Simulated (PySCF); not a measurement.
# C₅H₈Si: core binding energies at several levels of theory, part 2 of 4

PySCF 2.14.0. Atoms count from 0. The steps go on from the part before.

### 5 X-ray photoelectron lines: PBE0, X2C

Job settings and geometry (Å):

```
{"job": {"kind": "xps", "xc": "PBE0"}, "charge": 0, "multiplicity": 1}
C      2.470115    -0.733640     0.788867
C      0.986027    -0.597099     0.816703
C      0.119646    -1.561009     1.203736
C     -1.322291    -1.240956     1.174003
C     -1.679543    -0.004717     0.763413
Si    -0.088013     0.885766     0.355379
H      2.950452    -0.014245     1.473644
H      2.876080    -0.521206    -0.214209
H      2.793487    -1.745717     1.079747
H      0.450855    -2.553635     1.533953
H     -2.047792    -2.002858     1.482240
H     -2.720403     0.319269     0.710860
H      0.044294     1.282474    -1.081646
H      0.180487     2.095608     1.194492
```

Level: delta-SCF UKS PBE0, pcX-2 on the ionised atom, pcseg-1 elsewhere, spin-free X2C.

The log of the run:

```text
ground state, core basis on atom 0 (C), 159 functions
  cycle   1  E = -484.99267500  |g| = 3.56e-01
  cycle   2  E = -484.98520979  |g| = 3.95e-01
  cycle   3  E = -485.02806118  |g| = 4.66e-02
  cycle   4  E = -485.02823310  |g| = 3.87e-02
  cycle   5  E = -485.02862858  |g| = 5.32e-03
  cycle   6  E = -485.02863467  |g| = 1.72e-03
  cycle   7  E = -485.02863622  |g| = 3.28e-04
  E(ground) = -485.02856660 Eh
hole in C 1s of atom 0
  cycle   1  E = -473.80626647  |g| = 1.51e+00
  cycle   2  E = -473.42701122  |g| = 1.59e+00
  cycle   3  E = -474.30461292  |g| = 3.35e-01
  cycle   4  E = -474.32747100  |g| = 2.47e-01
  cycle   5  E = -474.36017990  |g| = 2.50e-02
  cycle   6  E = -474.36044246  |g| = 1.04e-02
  cycle   7  E = -474.36050648  |g| = 2.30e-03
  cycle   8  E = -474.36051183  |g| = 1.46e-03
  cycle   9  E = -474.36051430  |g| = 1.03e-03
  cycle  10  E = -474.36051526  |g| = 3.24e-04
  E(ion) = -474.36045701 Eh   <S^2> = 0.7629   hole on atom = 1.000   binding energy = 290.294 eV
ground state, core basis on atom 1 (C), 159 functions
  cycle   1  E = -485.03197759  |g| = 5.91e-02
  cycle   2  E = -485.03189682  |g| = 2.43e-02
  cycle   3  E = -485.03182750  |g| = 2.91e-02
  cycle   4  E = -485.03204463  |g| = 4.21e-03
  cycle   5  E = -485.03204993  |g| = 2.12e-04
  E(ground) = -485.03212530 Eh
hole in C 1s of atom 1
  cycle   1  E = -473.80761442  |g| = 1.53e+00
  cycle   2  E = -472.83734071  |g| = 1.99e+00
  cycle   3  E = -474.30112791  |g| = 4.27e-01
  cycle   4  E = -474.35311177  |g| = 2.79e-01
  cycle   5  E = -474.39706843  |g| = 8.19e-02
  cycle   6  E = -474.40007688  |g| = 2.58e-02
  cycle   7  E = -474.40049782  |g| = 6.51e-03
  cycle   8  E = -474.40057460  |g| = 3.52e-03
  cycle   9  E = -474.40061200  |g| = 2.55e-03
  cycle  10  E = -474.40064936  |g| = 1.34e-03
  cycle  11  E = -474.40065324  |g| = 5.69e-04
  cycle  12  E = -474.40065352  |g| = 2.76e-04
  E(ion) = -474.40069991 Eh   <S^2> = 0.7982   hole on atom = 1.000   binding energy = 289.296 eV
ground state, core basis on atom 2 (C), 159 functions
  cycle   1  E = -485.03124206  |g| = 6.27e-02
  cycle   2  E = -485.03085036  |g| = 4.67e-02
  cycle   3  E = -485.03107598  |g| = 3.57e-02
  cycle   4  E = -485.03141006  |g| = 2.06e-03
  cycle   5  E = -485.03141244  |g| = 3.30e-04
  E(ground) = -485.03147758 Eh
hole in C 1s of atom 2
  cycle   1  E = -473.80147632  |g| = 1.52e+00
  cycle   2  E = -473.02838133  |g| = 1.87e+00
  cycle   3  E = -474.30296096  |g| = 3.91e-01
  cycle   4  E = -474.34360957  |g| = 2.66e-01
  cycle   5  E = -474.37994795  |g| = 5.54e-02
  cycle   6  E = -474.38136486  |g| = 1.40e-02
  cycle   7  E = -474.38149954  |g| = 6.13e-03
  cycle   8  E = -474.38155960  |g| = 3.91e-03
  cycle   9  E = -474.38159593  |g| = 2.13e-03
  cycle  10  E = -474.38162655  |g| = 1.18e-03
  cycle  11  E = -474.38163083  |g| = 5.31e-04
  cycle  12  E = -474.38163202  |g| = 3.01e-04
  E(ion) = -474.38170067 Eh   <S^2> = 0.7910   hole on atom = 1.000   binding energy = 289.795 eV
ground state, core basis on atom 3 (C), 159 functions
  cycle   1  E = -485.03156079  |g| = 5.96e-02
  cycle   2  E = -485.03153880  |g| = 1.97e-02
  cycle   3  E = -485.03154451  |g| = 1.88e-02
  cycle   4  E = -485.03162803  |g| = 2.88e-03
  cycle   5  E = -485.03163082  |g| = 2.32e-04
  E(ground) = -485.03158917 Eh
hole in C 1s of atom 3
  cycle   1  E = -473.79485797  |g| = 1.52e+00
  cycle   2  E = -472.98852927  |g| = 1.88e+00
  cycle   3  E = -474.28822415  |g| = 3.95e-01
  cycle   4  E = -474.33279875  |g| = 2.67e-01
  cycle   5  E = -474.36920610  |g| = 5.77e-02
  cycle   6  E = -474.37083717  |g| = 1.27e-02
  cycle   7  E = -474.37097471  |g| = 8.30e-03
  cycle   8  E = -474.37109894  |g| = 4.25e-03
  cycle   9  E = -474.37120813  |g| = 2.99e-03
  cycle  10  E = -474.37128128  |g| = 1.71e-03
  cycle  11  E = -474.37129276  |g| = 6.67e-04
  cycle  12  E = -474.37129443  |g| = 3.57e-04
  E(ion) = -474.37127072 Eh   <S^2> = 0.8185   hole on atom = 1.000   binding energy = 290.082 eV
ground state, core basis on atom 4 (C), 159 functions
  cycle   1  E = -485.03126909  |g| = 6.06e-02
  cycle   2  E = -485.03101011  |g| = 3.78e-02
  cycle   3  E = -485.03104895  |g| = 3.55e-02
  cycle   4  E = -485.03138416  |g| = 1.48e-03
  cycle   5  E = -485.03138614  |g| = 2.89e-04
  E(ground) = -485.03136896 Eh
hole in C 1s of atom 4
  cycle   1  E = -473.81869059  |g| = 1.52e+00
  cycle   2  E = -472.99389763  |g| = 1.88e+00
  cycle   3  E = -474.31652726  |g| = 4.13e-01
  cycle   4  E = -474.35897412  |g| = 2.97e-01
  cycle   5  E = -474.40864002  |g| = 7.08e-02
  cycle   6  E = -474.41081147  |g| = 2.37e-02
  cycle   7  E = -474.41114419  |g| = 5.38e-03
  cycle   8  E = -474.41118285  |g| = 2.63e-03
  cycle   9  E = -474.41119837  |g| = 1.69e-03
  cycle  10  E = -474.41120955  |g| = 5.41e-04
  cycle  11  E = -474.41121112  |g| = 2.97e-04
  E(ion) = -474.41120805 Eh   <S^2> = 0.7818   hole on atom = 1.000   binding energy = 288.989 eV
ground state, core basis on atom 5 (Si), 170 functions
  cycle   1  E = -485.09642636  |g| = 2.08e-01
  cycle   2  E = -485.09641483  |g| = 3.29e-02
  cycle   3  E = -485.09620141  |g| = 3.95e-02
  cycle   4  E = -485.09658532  |g| = 1.04e-02
  cycle   5  E = -485.09661046  |g| = 1.11e-03
  cycle   6  E = -485.09661109  |g| = 1.82e-04
  E(ground) = -485.09670746 Eh
hole in Si 1s of atom 5
  cycle   1  E = -416.24919878  |g| = 4.39e+00
  cycle   2  E = -416.60268490  |g| = 1.93e+00
  cycle   3  E = -417.07024299  |g| = 6.70e-01
  cycle   4  E = -417.24806292  |g| = 3.77e-01
  cycle   5  E = -417.32443719  |g| = 1.15e-01
  cycle   6  E = -417.33098969  |g| = 1.65e-02
  cycle   7  E = -417.33109646  |g| = 9.11e-03
  cycle   8  E = -417.33113949  |g| = 2.91e-03
  cycle   9  E = -417.33114381  |g| = 6.02e-04
  cycle  10  E = -417.33114478  |g| = 1.85e-04
  E(ion) = -417.33123433 Eh   <S^2> = 0.7519   hole on atom = 1.000   binding energy = 1843.992 eV
hole in Si 2p of atom 5
  cycle   1  E = -480.85933544  |g| = 1.23e+00
  cycle   2  E = -480.83707517  |g| = 9.86e-01
  cycle   3  E = -481.13913245  |g| = 2.95e-01
  cycle   4  E = -481.18147793  |g| = 1.36e-01
  cycle   5  E = -481.19075832  |g| = 3.58e-02
  cycle   6  E = -481.19139752  |g| = 8.09e-03
  cycle   7  E = -481.19143298  |g| = 1.88e-03
  cycle   8  E = -481.19143471  |g| = 1.32e-03
  cycle   9  E = -481.19143630  |g| = 3.67e-04
  E(ion) = -481.19151498 Eh   <S^2> = 0.7531   hole on atom = 1.002   binding energy = 106.266 eV
  2p3/2 = 106.057 eV   2p1/2 = 106.673 eV
```

Wall time 71 s (1 thread of Arm Neoverse V1, shared host); peak memory 0.74 GiB.

Binding energies by hole, beside the orbital energy of the ground state; the difference holds orbital relaxation and, for a density functional, its self-interaction error:

| hole | stands for | environment | ΔSCF (eV; 2p as the shell's mean) | −ε (eV) | ⟨S²⟩ |
| --- | --- | --- | --- | --- | --- |
| C1s on C0 | C0 | allylic methyl carbon | 290.29 | 278.4 | 0.763 |
| C1s on C1 | C1 | fully substituted alkene carbon | 289.30 | 278.4 | 0.798 |
| C1s on C2 | C2 | alkene CH | 289.80 | 278.6 | 0.791 |
| C1s on C3 | C3 | alkene CH | 290.08 | 278.8 | 0.819 |
| C1s on C4 | C4 | alkene CH | 288.99 | 278.1 | 0.782 |
| Si1s on Si5 | Si5 | silicon bonded to 2 C, 2 H, in a 5-membered ring | 1843.99 | 1806.4 | 0.752 |
| Si2p on Si5 | Si5 | silicon bonded to 2 C, 2 H, in a 5-membered ring | 106.26 | 99.3 | 0.753 |

With the spin-orbit splitting: Si5 2p3/2 106.06, 2p1/2 106.67 eV. The table gives each 2p level as the mean over the whole 2p shell (two parts 2p3/2, one part 2p1/2), which differs a little from the single hole in the log.

### 6 Core holes by ΔSCF: PBE, X2C

Settings changed since step 5:

```diff
@@ -1,2 +1,2 @@
-{"job": {"kind": "xps", "xc": "PBE0"}, "charge": 0, "multiplicity": 1}
+{"job": {"kind": "xps", "xc": "PBE"}, "charge": 0, "multiplicity": 1}
 C      2.470115    -0.733640     0.788867
```

Level: delta-SCF UKS PBE, pcX-2 on the ionised atom, pcseg-1 elsewhere, spin-free X2C.

The log of the run:

```text
ground state, core basis on atom 0 (C), 159 functions
  cycle   1  E = -484.89963993  |g| = 5.27e-01
  cycle   2  E = -484.78286889  |g| = 8.23e-01
  cycle   3  E = -484.97791804  |g| = 8.62e-02
  cycle   4  E = -484.97893216  |g| = 6.45e-02
  cycle   5  E = -484.97996216  |g| = 1.85e-02
  cycle   6  E = -484.98006661  |g| = 5.29e-03
  cycle   7  E = -484.98007326  |g| = 1.70e-03
  cycle   8  E = -484.98007293  |g| = 8.80e-04
  cycle   9  E = -484.98007329  |g| = 9.67e-05
  E(ground) = -484.97997475 Eh
hole in C 1s of atom 0
  cycle   1  E = -473.76961012  |g| = 1.52e+00
  cycle   2  E = -472.61090976  |g| = 2.09e+00
  cycle   3  E = -474.11905533  |g| = 5.93e-01
  cycle   4  E = -474.11887224  |g| = 5.91e-01
  cycle   5  E = -474.32139793  |g| = 9.17e-02
  cycle   6  E = -474.32070717  |g| = 9.36e-02
  cycle   7  E = -474.32564600  |g| = 2.25e-02
  cycle   8  E = -474.32591110  |g| = 5.38e-03
  cycle   9  E = -474.32592735  |g| = 1.00e-03
  cycle  10  E = -474.32592761  |g| = 3.20e-04
  E(ion) = -474.32583675 Eh   <S^2> = 0.7604   hole on atom = 1.000   binding energy = 289.914 eV
ground state, core basis on atom 1 (C), 159 functions
  cycle   1  E = -484.98259255  |g| = 7.37e-02
  cycle   2  E = -484.98194873  |g| = 5.17e-02
  cycle   3  E = -484.98095380  |g| = 7.81e-02
  cycle   4  E = -484.98266889  |g| = 1.15e-02
  cycle   5  E = -484.98270617  |g| = 1.28e-03
  cycle   6  E = -484.98270333  |g| = 7.78e-04
  cycle   7  E = -484.98270545  |g| = 1.18e-04
  E(ground) = -484.98280220 Eh
hole in C 1s of atom 1
  cycle   1  E = -473.77203791  |g| = 1.54e+00
  cycle   2  E = -471.85086123  |g| = 2.47e+00
  cycle   3  E = -474.14980034  |g| = 6.11e-01
  cycle   4  E = -474.12531694  |g| = 5.98e-01
  cycle   5  E = -474.34882966  |g| = 1.71e-01
  cycle   6  E = -474.36005317  |g| = 8.94e-02
  cycle   7  E = -474.36433577  |g| = 2.40e-02
  cycle   8  E = -474.36467486  |g| = 6.04e-03
  cycle   9  E = -474.36469270  |g| = 2.20e-03
  cycle  10  E = -474.36469644  |g| = 1.09e-03
  cycle  11  E = -474.36469775  |g| = 4.70e-04
  E(ion) = -474.36475028 Eh   <S^2> = 0.7777   hole on atom = 1.000   binding energy = 288.932 eV
ground state, core basis on atom 2 (C), 159 functions
  cycle   1  E = -484.98203971  |g| = 7.76e-02
  cycle   2  E = -484.98040866  |g| = 8.26e-02
  cycle   3  E = -484.98076826  |g| = 7.26e-02
  cycle   4  E = -484.98224367  |g| = 1.00e-02
  cycle   5  E = -484.98227196  |g| = 3.13e-03
  cycle   6  E = -484.98227323  |g| = 6.00e-04
  cycle   7  E = -484.98227496  |g| = 2.03e-04
  E(ground) = -484.98233847 Eh
hole in C 1s of atom 2
  cycle   1  E = -473.76723827  |g| = 1.53e+00
  cycle   2  E = -472.00008838  |g| = 2.39e+00
  cycle   3  E = -474.14332426  |g| = 5.77e-01
  cycle   4  E = -474.12830038  |g| = 6.02e-01
  cycle   5  E = -474.33558272  |g| = 1.48e-01
  cycle   6  E = -474.34440858  |g| = 7.36e-02
  cycle   7  E = -474.34744066  |g| = 2.10e-02
  cycle   8  E = -474.34766602  |g| = 7.92e-03
  cycle   9  E = -474.34769828  |g| = 1.43e-03
  cycle  10  E = -474.34770180  |g| = 7.37e-04
  cycle  11  E = -474.34770160  |g| = 3.91e-04
  E(ion) = -474.34776847 Eh   <S^2> = 0.7733   hole on atom = 1.000   binding energy = 289.381 eV
ground state, core basis on atom 3 (C), 159 functions
  cycle   1  E = -484.98244555  |g| = 7.42e-02
  cycle   2  E = -484.98217995  |g| = 3.76e-02
  cycle   3  E = -484.98171632  |g| = 5.54e-02
  cycle   4  E = -484.98246953  |g| = 1.57e-02
  cycle   5  E = -484.98254015  |g| = 1.16e-03
  cycle   6  E = -484.98254078  |g| = 7.42e-04
  cycle   7  E = -484.98254265  |g| = 8.08e-05
  E(ground) = -484.98246893 Eh
hole in C 1s of atom 3
  cycle   1  E = -473.76103476  |g| = 1.53e+00
  cycle   2  E = -471.76810555  |g| = 2.43e+00
  cycle   3  E = -474.08825447  |g| = 6.08e-01
  cycle   4  E = -474.06663591  |g| = 6.59e-01
  cycle   5  E = -474.30771063  |g| = 2.20e-01
  cycle   6  E = -474.32930557  |g| = 1.21e-01
  cycle   7  E = -474.33765018  |g| = 2.72e-02
  cycle   8  E = -474.33807521  |g| = 1.04e-02
  cycle   9  E = -474.33813587  |g| = 2.23e-03
  cycle  10  E = -474.33814418  |g| = 1.22e-03
  cycle  11  E = -474.33814736  |g| = 7.00e-04
  cycle  12  E = -474.33814789  |g| = 3.04e-04
  E(ion) = -474.33810278 Eh   <S^2> = 0.7801   hole on atom = 1.000   binding energy = 289.648 eV
ground state, core basis on atom 4 (C), 159 functions
  cycle   1  E = -484.98214027  |g| = 7.52e-02
  cycle   2  E = -484.98091227  |g| = 7.05e-02
  cycle   3  E = -484.98067708  |g| = 7.54e-02
  cycle   4  E = -484.98229190  |g| = 8.06e-03
  cycle   5  E = -484.98231016  |g| = 1.88e-03
  cycle   6  E = -484.98231107  |g| = 6.09e-04
  cycle   7  E = -484.98231051  |g| = 9.42e-05
  E(ground) = -484.98227069 Eh
hole in C 1s of atom 4
  cycle   1  E = -473.78307001  |g| = 1.53e+00
  cycle   2  E = -472.07542572  |g| = 2.33e+00
  cycle   3  E = -474.17120340  |g| = 5.87e-01
  cycle   4  E = -474.13834611  |g| = 6.16e-01
  cycle   5  E = -474.36775113  |g| = 1.24e-01
  cycle   6  E = -474.37353284  |g| = 6.41e-02
  cycle   7  E = -474.37558224  |g| = 1.98e-02
  cycle   8  E = -474.37579680  |g| = 5.22e-03
  cycle   9  E = -474.37581129  |g| = 1.11e-03
  cycle  10  E = -474.37581271  |g| = 3.60e-04
  E(ion) = -474.37580108 Eh   <S^2> = 0.7711   hole on atom = 1.000   binding energy = 288.617 eV
ground state, core basis on atom 5 (Si), 170 functions
  cycle   1  E = -485.04817383  |g| = 2.67e-01
  cycle   2  E = -485.04787771  |g| = 5.43e-02
  cycle   3  E = -485.04540754  |g| = 1.02e-01
  cycle   4  E = -485.04817411  |g| = 3.08e-02
  cycle   5  E = -485.04842463  |g| = 3.50e-03
  cycle   6  E = -485.04842760  |g| = 9.35e-04
  cycle   7  E = -485.04842878  |g| = 4.37e-04
  E(ground) = -485.04858611 Eh
hole in Si 1s of atom 5
  cycle   1  E = -416.23415381  |g| = 4.42e+00
  cycle   2  E = -415.85569305  |g| = 2.47e+00
  cycle   3  E = -416.28858891  |g| = 1.27e+00
  cycle   4  E = -416.95795835  |g| = 7.67e-01
  cycle   5  E = -417.26664677  |g| = 3.33e-01
  cycle   6  E = -417.32210844  |g| = 7.39e-02
  cycle   7  E = -417.32302423  |g| = 6.32e-02
  cycle   8  E = -417.32505334  |g| = 2.38e-02
  cycle   9  E = -417.32538775  |g| = 2.88e-03
  cycle  10  E = -417.32539106  |g| = 1.28e-03
  cycle  11  E = -417.32539279  |g| = 3.17e-04
  E(ion) = -417.32554160 Eh   <S^2> = 0.7515   hole on atom = 1.000   binding energy = 1842.838 eV
hole in Si 2p of atom 5
  cycle   1  E = -480.82024167  |g| = 1.24e+00
  cycle   2  E = -480.35717859  |g| = 1.40e+00
  cycle   3  E = -480.94653002  |g| = 5.76e-01
  cycle   4  E = -481.10850816  |g| = 2.90e-01
  cycle   5  E = -481.15073539  |g| = 9.38e-02
  cycle   6  E = -481.15496143  |g| = 3.14e-02
  cycle   7  E = -481.15549846  |g| = 9.03e-03
  cycle   8  E = -481.15552538  |g| = 5.84e-03
  cycle   9  E = -481.15554549  |g| = 1.16e-03
  cycle  10  E = -481.15554634  |g| = 2.77e-04
  E(ion) = -481.15567711 Eh   <S^2> = 0.7519   hole on atom = 1.002   binding energy = 105.931 eV
  2p3/2 = 105.720 eV   2p1/2 = 106.343 eV
```

Wall time 36 s (1 thread of Arm Neoverse V1, shared host); peak memory 0.63 GiB.

The holes in one table. −ε is the ground-state orbital energy:

| hole | stands for | environment | ΔSCF (eV; 2p as the shell's mean) | −ε (eV) | ⟨S²⟩ |
| --- | --- | --- | --- | --- | --- |
| C1s on C0 | C0 | allylic methyl carbon | 289.91 | 269.2 | 0.760 |
| C1s on C1 | C1 | fully substituted alkene carbon | 288.93 | 269.2 | 0.778 |
| C1s on C2 | C2 | alkene CH | 289.38 | 269.3 | 0.773 |
| C1s on C3 | C3 | alkene CH | 289.65 | 269.5 | 0.780 |
| C1s on C4 | C4 | alkene CH | 288.62 | 268.9 | 0.771 |
| Si1s on Si5 | Si5 | silicon bonded to 2 C, 2 H, in a 5-membered ring | 1842.84 | 1783.2 | 0.751 |
| Si2p on Si5 | Si5 | silicon bonded to 2 C, 2 H, in a 5-membered ring | 105.93 | 93.8 | 0.752 |

With the spin-orbit splitting: Si5 2p3/2 105.72, 2p1/2 106.34 eV. The table gives each 2p level as the mean over the whole 2p shell (two parts 2p3/2, one part 2p1/2), which differs a little from the single hole in the log.

[end of part 2 of 4]
